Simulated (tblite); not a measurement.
# C7H14Si2: the cost of one run

The runs use tblite 0.8.0 and PySCF 2.14.0, with density-fitted response routines of our own; the level of theory stands in each step. All values are computed, except where a source is named. Atoms count from 0, in the outputs and in this text.

## Step 1: The starting structure

23 atoms, charge 0, multiplicity 1; geometry from: force field or distance geometry start.

Bonds of the start (Å): C0–C1 1.33, C1–C2 1.50, C2–C3 1.51, C2–C4 1.50, C4–C5 1.30, C5–Si6 1.82, Si6–C7 1.90, C7–Si8 1.88, Si8–C4 1.82, C0–H9 1.09, C0–H10 1.09, C1–H11 1.09, C2–H12 1.10, C3–H13 1.12, C3–H14 1.11, C3–H15 1.11, C5–H16 1.11, Si6–H17 1.45, Si6–H18 1.48, C7–H19 1.09, C7–H20 1.11, Si8–H21 1.48, Si8–H22 1.46.

## Step 2: Relaxing the molecule with GFN2-xTB

Job settings and geometry (Å):

```
{"job": {"kind": "relax", "xc": "GFN2-xTB", "basis": "xTB"}, "charge": 0, "multiplicity": 1}
C     -2.821900    -0.144800    -1.632000
C     -2.034700    -0.519600    -0.630900
C     -1.266800     0.573000     0.060500
C     -1.613300     0.575400     1.527400
C      0.202500     0.288500    -0.083600
C      1.030200     1.112200    -0.655400
Si     2.756000     0.531800    -0.706700
C      2.756900    -0.700200     0.733200
Si     0.968700    -1.253200     0.511500
H     -2.916300     0.903600    -1.917700
H     -3.428500    -0.845200    -2.199500
H     -1.938100    -1.563300    -0.314300
H     -1.571700     1.528400    -0.384700
H     -2.592200     1.096500     1.645500
H     -0.897400     1.184400     2.125200
H     -1.753200    -0.450500     1.940000
H      0.727000     2.095600    -1.065900
H      3.768100     1.557200    -0.524200
H      3.029100    -0.302700    -1.898600
H      3.473400    -1.502600     0.540100
H      2.873300    -0.179000     1.704300
H      0.903000    -2.299300    -0.530600
H      0.341200    -1.659300     1.766500
```

Started as:

```sh
> OMP_NUM_THREADS=1 python probes_run.py task.json out
```

The driver reads the jobs from task.json and runs them one after another.

**Question.** How long does this first job take on 1 thread of Arm Neoverse N1, shared host?

About 2.3 s.
